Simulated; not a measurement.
**Na4Au: further runs on a relaxed guess**

Aim: for this structure of Na4Au, compute bands, density of states and charges, tighten the relaxation, test it by its phonons and repeat the electronic structure at other levels of theory.

Computed with an electronic-structure code (DFT PBE, scalar-relativistic, plane waves, PAW, unless a step names another level, unless a step's input says otherwise).

1 further run of the same task is left out (set aside as unsound or not needed).

### 1 The starting structure

Symmetry: C2, No. 5, monoclinic system. Conventional cell: a = 9.497 Å, b = 6.966 Å, c = 6.419 Å, α = 90.00°, β = 132.18°, γ = 90.00°. Na (site symmetry 1) has 2 Au at 3.03 to 3.05 Å as nearest neighbours. Na (site symmetry 1) has 2 Au at 3.03 Å as nearest neighbours. Au (site symmetry 2) is surrounded by 8 Na at 3.03 to 3.05 Å.

Cell or atoms stand a little off a more symmetric structure (I422 at a tolerance of 0.3 Å), so results at this geometry aren't those of that ideal crystal.

As a file:

```xyz
5
Lattice="4.7769 -3.4831 0.0343 4.7769 3.4831 0.0343 -4.3746 0.0000 4.6971" Properties=species:S:1:pos:R:3 pbc="T T T"
Na    4.6162   -1.2496    2.0378
Na    2.7780    1.2411    0.3553
Na    2.4013    1.2411    4.4104
Na    0.5631   -1.2496    2.7280
Au    2.5896    3.4859    2.3829
```

The cell was relaxed beforehand at this level, from a generated guess; it needn't be the stable form of this composition. At a tolerance of 0.05 Å it has space group I222 (No. 23); it has 31.47 Å³/atom, an uncorrected energy of -0.15 eV/atom over the elements.

### 2 Bands, states and charges

Contents of input.yaml:

```yaml
crystal:
  lattice:
    - [4.7769458896, -3.483121959, 0.0342866706]
    - [4.7769458896, 3.483121959, 0.0342866706]
    - [-4.3746399924, 0.0, 4.6971467708]
  atoms:
    - { symbol: Na, position: [0.856674878, 0.4979112528, 0.4239414229] }
    - { symbol: Na, position: [0.1450902538, 0.5013980544, 0.0709276297] }
    - { symbol: Na, position: [0.4986019456, 0.8549097462, 0.9290723703] }
    - { symbol: Na, position: [0.5020887472, 0.143325122, 0.5760585771] }
    - { symbol: Au, position: [-0.0004018203, 1.0004018203, 0.5] }
basis:
  ecutwfc: 420
kpoints:
  mp_grid: { grid: [8, 8, 8] }
  band_path:
    path:
      - [[0.0, 0.0, 0.0], [0.49492083, -0.49492083, 0.0]]
      - [[0.50507917, 0.49492083, 0.0], [0.5, 0.5, 0.0], [0.0, 0.0, 0.0], [0.0, 0.0, 0.5], [0.24838263, -0.24838263, 0.5]]
      - [[-0.24838263, -0.75161737, 0.5], [-0.5, -0.5, 0.5], [0.0, 0.0, 0.0]]
      - [[0.0, -0.5, 0.5], [0.0, 0.0, 0.0], [0.5, 0.0, 0.0]]
    npoints: 14
hamiltonian:
  xc: pbe
scf:
  occupations: { method: gaussian, width: 0.1 }
  n_extra_bands: 12
output:
  forces: true
  stress: true
  eigenvalues: true
  populations: true
  dos: { projected: true, de: 0.02, nscf_kmesh: { grid: [10, 10, 10] } }
  bader: true
  write_density: true
  write_potential: true
  elf: true
  volumetric_format: npy
```

Launch:

```bash
dft run input.yaml --threads 1 --pin off --max-ram 3072MiB --backend cpu --events-out ev --progress --plain --runs-dir out
```

Log:

```text
Warning: RAYON_NUM_THREADS=1 ignored (pool sized by the plan → 1); use --threads N
scf.n_extra_bands = 12 over 28 filled bands (N_el = 55.0): the run solves 40 bands
Engine: dft, x86_64-unknown-linux-gnu
Pseudopotentials: kind: paw
Pseudopotential: Na, paw, valence charge 9, recommended cutoff 420 eV (normal), Na.paw
Pseudopotential: Au, paw, valence charge 19, recommended cutoff 420 eV (normal), Au.paw
Functional definition: PBE
  parameter kappa = 0.804
  parameter beta = 0.06672455060314922
  exchange = pbe_x(kappa = kappa, mu = beta*pi^2/3)
  correlation = pbe_c(beta = beta)
Crystal: 5 atoms, lattice volume = 157.354 Å³
Basis set: ecut = 420 eV, 3075 PW (Γ), exchange–correlation on 80×80×90 points (8 copies of the dense FFT grid, shifted against one another)
Bands: 40, of which v1, the nominal top of the filled ones, is band 28 counted from 1 (27 counted from 0)
Symmetry: 2 space group operations
Space group: C2 (ITA 5), of the structure as read, at distance tolerance 5.4e-5 Å
k-points: 150 of 512 (time reversal used)
Non-local potential: Na, projectors of the file, l = 0: 3, l = 1: 2, l = 2: 1
Non-local potential: Au, projectors of the file, l = 0: 3, l = 1: 2, l = 2: 2, l = 3: 1
PAW form: soft (Blöchl's): semilocal exchange-correlation on the pseudo side does not see the compensation charge
PAW one-centre angular grid: Na, 110 points (default); XC on 64 Gauss nodes
PAW one-centre angular grid: Au, 590 points (default); XC on 64 Gauss nodes
Initial density: superposition of atomic densities (neutral atoms: chi_scale 0, normalization atom), corrected by the library's trained network
Initial wavefunctions: pseudopotential atomic-orbital guess
Functional: x = pbe(κ = 0.804, μ = 0.2195149727645171), c = pbe(β = 0.06672455060314922)
SCF iter   1: F=—  HF=-19095.744477 eV  |F-HF|=—  |Δ(HF+E_count)|=         —  Δρ=1.19e-3  dr2=1.51e-3  ethr=1.77e-3  ⟨swp⟩=8.6  Hψ=27527  notcnv=0  defer=301
preconditioner: auto → LDOS  [metal: Δε(μ)=0.005 eV  Ē_g=7.994 eV  σ=0.100 eV  W_gap=0.03  n_scr=34 (ndim 8)  ℏωp=11.5 eV  f_vac=0.022  D(μ)=2.34/eV (n_scr^D=12)  β→1.0]
SCF iter   2: F=—  HF=-19095.745745 eV  |F-HF|=—  |Δ(HF+E_count)|=   1.27e-3  Δρ=7.34e-4  dr2=1.14e-3  ethr=2.75e-6  ⟨swp⟩=2.1  Hψ=11330  notcnv=0  defer=318
SCF iter   3: F=—  HF=-19095.745550 eV  |F-HF|=—  |Δ(HF+E_count)|=   1.96e-4  Δρ=3.77e-4  dr2=2.59e-4  ethr=2.07e-6  ⟨swp⟩=2.0  Hψ=9221  notcnv=0  defer=318
SCF iter   4: F=—  HF=-19095.745502 eV  |F-HF|=—  |Δ(HF+E_count)|=   4.75e-5  Δρ=1.31e-4  dr2=2.66e-5  ethr=4.72e-7  ⟨swp⟩=2.0  Hψ=5953  notcnv=0  defer=318
SCF iter   5: F=—  HF=-19095.745589 eV  |F-HF|=—  |Δ(HF+E_count)|=   8.64e-5  Δρ=4.42e-5  dr2=2.50e-6  ethr=4.84e-8  ⟨swp⟩=2.0  Hψ=8576  notcnv=0  defer=318
SCF iter   6: F=-19095.745588 eV  HF=-19095.745588 eV  |F-HF|=2.74e-9  |Δ(HF+E_count)|=   5.16e-7  Δρ=6.38e-6  dr2=9.43e-8  ethr=1.82e-10  ⟨swp⟩=13.4  Hψ=44270  notcnv=0
SCF 1 converged in 6 iterations: F = -19095.745588 eV  dr2 = 9.43e-8
NSCF: frozen V_eff on 130 k-points
NSCF: frozen V_eff on 282 k-points
SCF converged after 6 iterations
Free energy (F): -19095.745588 eV
Harris-Foulkes:  -19095.745588 eV  (|F-HF|=2.74e-9)
Internal energy: -19095.733950 eV  (E = F + TS)
E sigma→0 (E₀):  -19095.739769 eV
Entropy (-TS):   -0.011639 eV (-2.328 meV/atom)
Fermi energy:    3.784449 eV
--- Per-component energies (eV) ---
  E_band       = -1403.275737
  E_kinetic    = 1088.437170
  E_local      = -9061.230138  (includes V_loc(G=0)·N_el)
  E_nonlocal   = 533.147281
  E_hartree    = 3516.105017
  E_xc         = -382.712401
  E_vxc        = -473.782483  (∫ρ·V_xc dr)
  E_paw        = -10759.333321  (= ΣΔE_a)
  E_vpaw       = -522.076501  (= ΣTr[D̂ρ^β])
  E_aug_tail   = 0.001278  (compensation charges beyond the density's cutoff)
  E_ewald      = -4030.148835
  E_smearing   = -0.011639  (= −TS)
  E_closure    = 0.000000  (closes the sum)
  Σ components = -19095.745588   (vs F -19095.745588, Δ=0.00e0)
--- Forces (eV/Å), atoms counted from 1 ---
  atom   1  Na    -0.00171163     0.00160881    -0.00049895
  atom   2  Na     0.00291511     0.00126500     0.00430245
  atom   3  Na    -0.00291511     0.00126500    -0.00430245
  atom   4  Na     0.00171163     0.00160881     0.00049895
  atom   5  Au    -0.00000000    -0.00568150    -0.00000000
  max |Σ_I F_I| component: 6.61e-5 eV/Å
--- Stress (GPa, compression-positive) ---
       -0.027708      -0.000000      -0.007064
       -0.000000       0.026996      -0.000000
       -0.007064      -0.000000       0.015632
  P = ⅓ Tr σ = 0.0050 GPa (0.050 kbar)
--- Band table (eV; the first three rows and the last of 150) ---
  k-point 0: bands = ["-101.3872", "-52.8321", "-52.8309", "-52.8057", "-48.9472", "-48.9458", "-48.9405", "-48.9397", "-20.9031", "-20.8943", "-20.8943", "-20.8839", "-20.8764", "-20.8745", "-20.8736", "-20.8701", "-20.8391", "-20.8380", "-20.8315", "-20.8229", "-0.7794", "-0.0703", "-0.0300", "-0.0275", "0.0281", "0.0930", "4.3697", "5.4907", "5.5221", "6.0178", "6.7655", "6.9063", "6.9274", "7.0891", "7.4640", "8.4330", "8.5461", "8.5754", "12.4252", "12.6144"]
  k-point 1: bands = ["-101.3872", "-52.8321", "-52.8309", "-52.8057", "-48.9472", "-48.9458", "-48.9405", "-48.9398", "-20.9031", "-20.8958", "-20.8916", "-20.8850", "-20.8773", "-20.8740", "-20.8726", "-20.8699", "-20.8395", "-20.8376", "-20.8325", "-20.8232", "-0.6924", "-0.0666", "-0.0296", "-0.0233", "0.0246", "0.0960", "3.9629", "5.3129", "5.5495", "5.7760", "6.4319", "6.5886", "6.9582", "7.6030", "7.9824", "8.7460", "8.9076", "9.3406", "11.3991", "12.7308"]
  k-point 2: bands = ["-101.3872", "-52.8321", "-52.8309", "-52.8057", "-48.9470", "-48.9458", "-48.9406", "-48.9398", "-20.9029", "-20.8962", "-20.8879", "-20.8872", "-20.8791", "-20.8723", "-20.8716", "-20.8698", "-20.8403", "-20.8365", "-20.8348", "-20.8243", "-0.4573", "-0.0649", "-0.0200", "-0.0075", "0.0180", "0.1065", "3.2256", "4.9520", "5.0892", "5.2515", "6.2553", "6.8499", "7.3780", "8.2815", "8.7835", "9.3931", "9.6218", "10.8205", "10.9004", "11.6137"]
  k-point 149: bands = ["-101.3872", "-52.8321", "-52.8309", "-52.8057", "-48.9467", "-48.9458", "-48.9408", "-48.9399", "-20.9004", "-20.8992", "-20.8865", "-20.8847", "-20.8765", "-20.8759", "-20.8727", "-20.8683", "-20.8439", "-20.8352", "-20.8323", "-20.8282", "-0.1650", "-0.0733", "0.0105", "0.0239", "0.0752", "0.2557", "2.1528", "4.4831", "4.6544", "4.9016", "5.9752", "7.4857", "8.4561", "8.8637", "9.5677", "10.2797", "10.9070", "11.2827", "11.5434", "12.2680"]
--- Löwdin populations: 5 sites ---
  site symbol       q [e]
     0     Na      8.8388
     1     Na      8.8374
     2     Na      8.8374
     3     Na      8.8388
     4     Au     19.4362
  spilling = 0.003843 (of n_electrons = 55.000000)
--- Bader charges: 5 sites ---
  site symbol  charge [e]  shift [e]
     0     Na      0.5460     0.0000
     1     Na      0.5483     0.0000
     2     Na      0.5483     0.0000
     3     Na      0.5460     0.0000
     4     Au     -2.1887     0.0000
  estimated error of the sums over rays = 4.2e-4 e
```

It took 3.3 min on 1 thread of Intel Xeon Platinum 8375C at 2.90GHz (Ice Lake), shared host; peak memory 1.3 GiB.

Per atom:

```csv
atom,Löwdin electrons,Bader charge (e),Bader volume (Å³)
Na1,8.84,+0.55,19.8
Na2,8.84,+0.55,19.7
Na3,8.84,+0.55,19.7
Na4,8.84,+0.55,19.8
Au5,19.44,-2.19,78.4
```

The Löwdin counts miss 0.21 of the 55 electrons, which the atomic orbitals do not span, so they are no charges.

bands.tsv at the labelled points (eV, zero at the Fermi level; the bands nearest the Fermi level):

| point | band 24 | band 25 | band 26 | band 27 | band 28 | band 29 | band 30 | band 31 |
| --- | --- | --- | --- | --- | --- | --- | --- | --- |
| Γ | -3.81 | -3.76 | -3.69 | 0.58 | 1.71 | 1.74 | 2.23 | 2.98 |
| C | -3.75 | -3.75 | -3.24 | -0.50 | -0.44 | 0.13 | 0.17 | 0.84 |
| C2 | -3.75 | -3.75 | -3.24 | -0.50 | -0.44 | 0.13 | 0.17 | 0.84 |
| Y2 | -3.75 | -3.75 | -3.23 | -0.50 | -0.44 | 0.12 | 0.17 | 0.84 |
| Γ | -3.81 | -3.76 | -3.69 | 0.58 | 1.71 | 1.74 | 2.23 | 2.98 |
| M2 | -3.76 | -3.71 | -3.52 | -1.61 | 0.69 | 0.85 | 1.10 | 2.17 |
| D | -3.77 | -3.73 | -3.51 | -0.88 | -0.87 | -0.62 | 3.94 | 4.05 |
| D2 | -3.77 | -3.73 | -3.51 | -0.88 | -0.87 | -0.62 | 3.94 | 4.05 |
| A | -3.76 | -3.71 | -3.53 | -1.63 | 0.70 | 0.87 | 1.12 | 2.19 |
| Γ | -3.81 | -3.76 | -3.69 | 0.58 | 1.71 | 1.74 | 2.23 | 2.98 |
| L2 | -3.76 | -3.71 | -3.52 | -1.60 | 0.64 | 0.81 | 1.08 | 2.14 |
| Γ | -3.81 | -3.76 | -3.69 | 0.58 | 1.71 | 1.74 | 2.23 | 2.98 |
| V2 | -3.75 | -3.72 | -3.61 | -1.88 | 1.22 | 1.28 | 1.34 | 2.52 |

Counts of states by energy window (eV from the Fermi level), total and by projection:

```csv
from,to,total,Na 3s,Au 6s,Au 5d
-4,-3,11.36,0.55,0.98,9.78
-3,-2,0.00,0.00,0.00,0.00
-2,-1,1.43,1.23,0.12,0.01
-1,0,1.56,1.22,0.18,0.02
0,1,2.22,1.48,0.10,0.02
1,2,2.30,0.89,0.10,0.01
2,3,2.47,0.59,0.09,0.01
3,4,2.96,0.44,0.04,0.01
4,5,2.71,0.23,0.02,0.01
5,6,2.84,0.20,0.02,0.00
```

Below -4 eV lie 41 or so more states.

Axes a, b and c in the maps are those of this run's conventional cell (a, b, c = 9.497, 6.966, 6.419 Å).

Density in a lattice plane of the grid's cell (edges 9.50 and 6.42 Å, at 0.179 of the third edge), which holds Na.

Ten even steps from ' ' (0.02 e/Å³) to '@' (18.39 e/Å³):
```
                              ::@@**            
                              ====              
                                                
                                                
                                                
                                                
                                                
                                                
                                                
                                                
                                                
                ====                            
              **@@::                            
            ::**::              ::**::          
```
Columns run along the first of these edges and rows up along the second, over one cell in 24 and 14 even steps from the bottom left corner. Atoms in the plane (fractional): Na at (0.32, 0.07), Na at (0.68, 0.93).

ELF in the same plane.

Values, 8 rows by 12 columns:
```
0.19 0.19 0.02 0.10 0.04 0.43 0.09 0.54 0.45 0.09 0.23 0.23
0.19 0.32 0.25 0.25 0.31 0.37 0.03 0.21 0.02 0.22 0.06 0.03
0.34 0.34 0.32 0.08 0.12 0.30 0.13 0.14 0.30 0.04 0.07 0.06
0.34 0.33 0.03 0.03 0.16 0.31 0.29 0.31 0.16 0.03 0.03 0.33
0.34 0.06 0.07 0.04 0.30 0.14 0.13 0.30 0.12 0.08 0.32 0.34
0.19 0.03 0.06 0.22 0.02 0.21 0.03 0.37 0.31 0.25 0.25 0.32
0.19 0.23 0.23 0.09 0.45 0.54 0.09 0.43 0.04 0.10 0.02 0.19
0.32 0.28 0.02 0.62 0.62 0.02 0.45 0.02 0.62 0.62 0.02 0.28
```
Columns run along the first of these edges and rows up along the second, over one cell in 12 and 8 even steps from the bottom left corner. Atoms in the plane (fractional): Na at (0.32, 0.07), Na at (0.68, 0.93).

Both are smooth fields of the valence electrons: close to the nuclei they are not physical.

Maxima of ELF outside the ion cores: 0.54 between the atoms, 2.4 Å from Na.

(Part 1 of 3 ends here.)
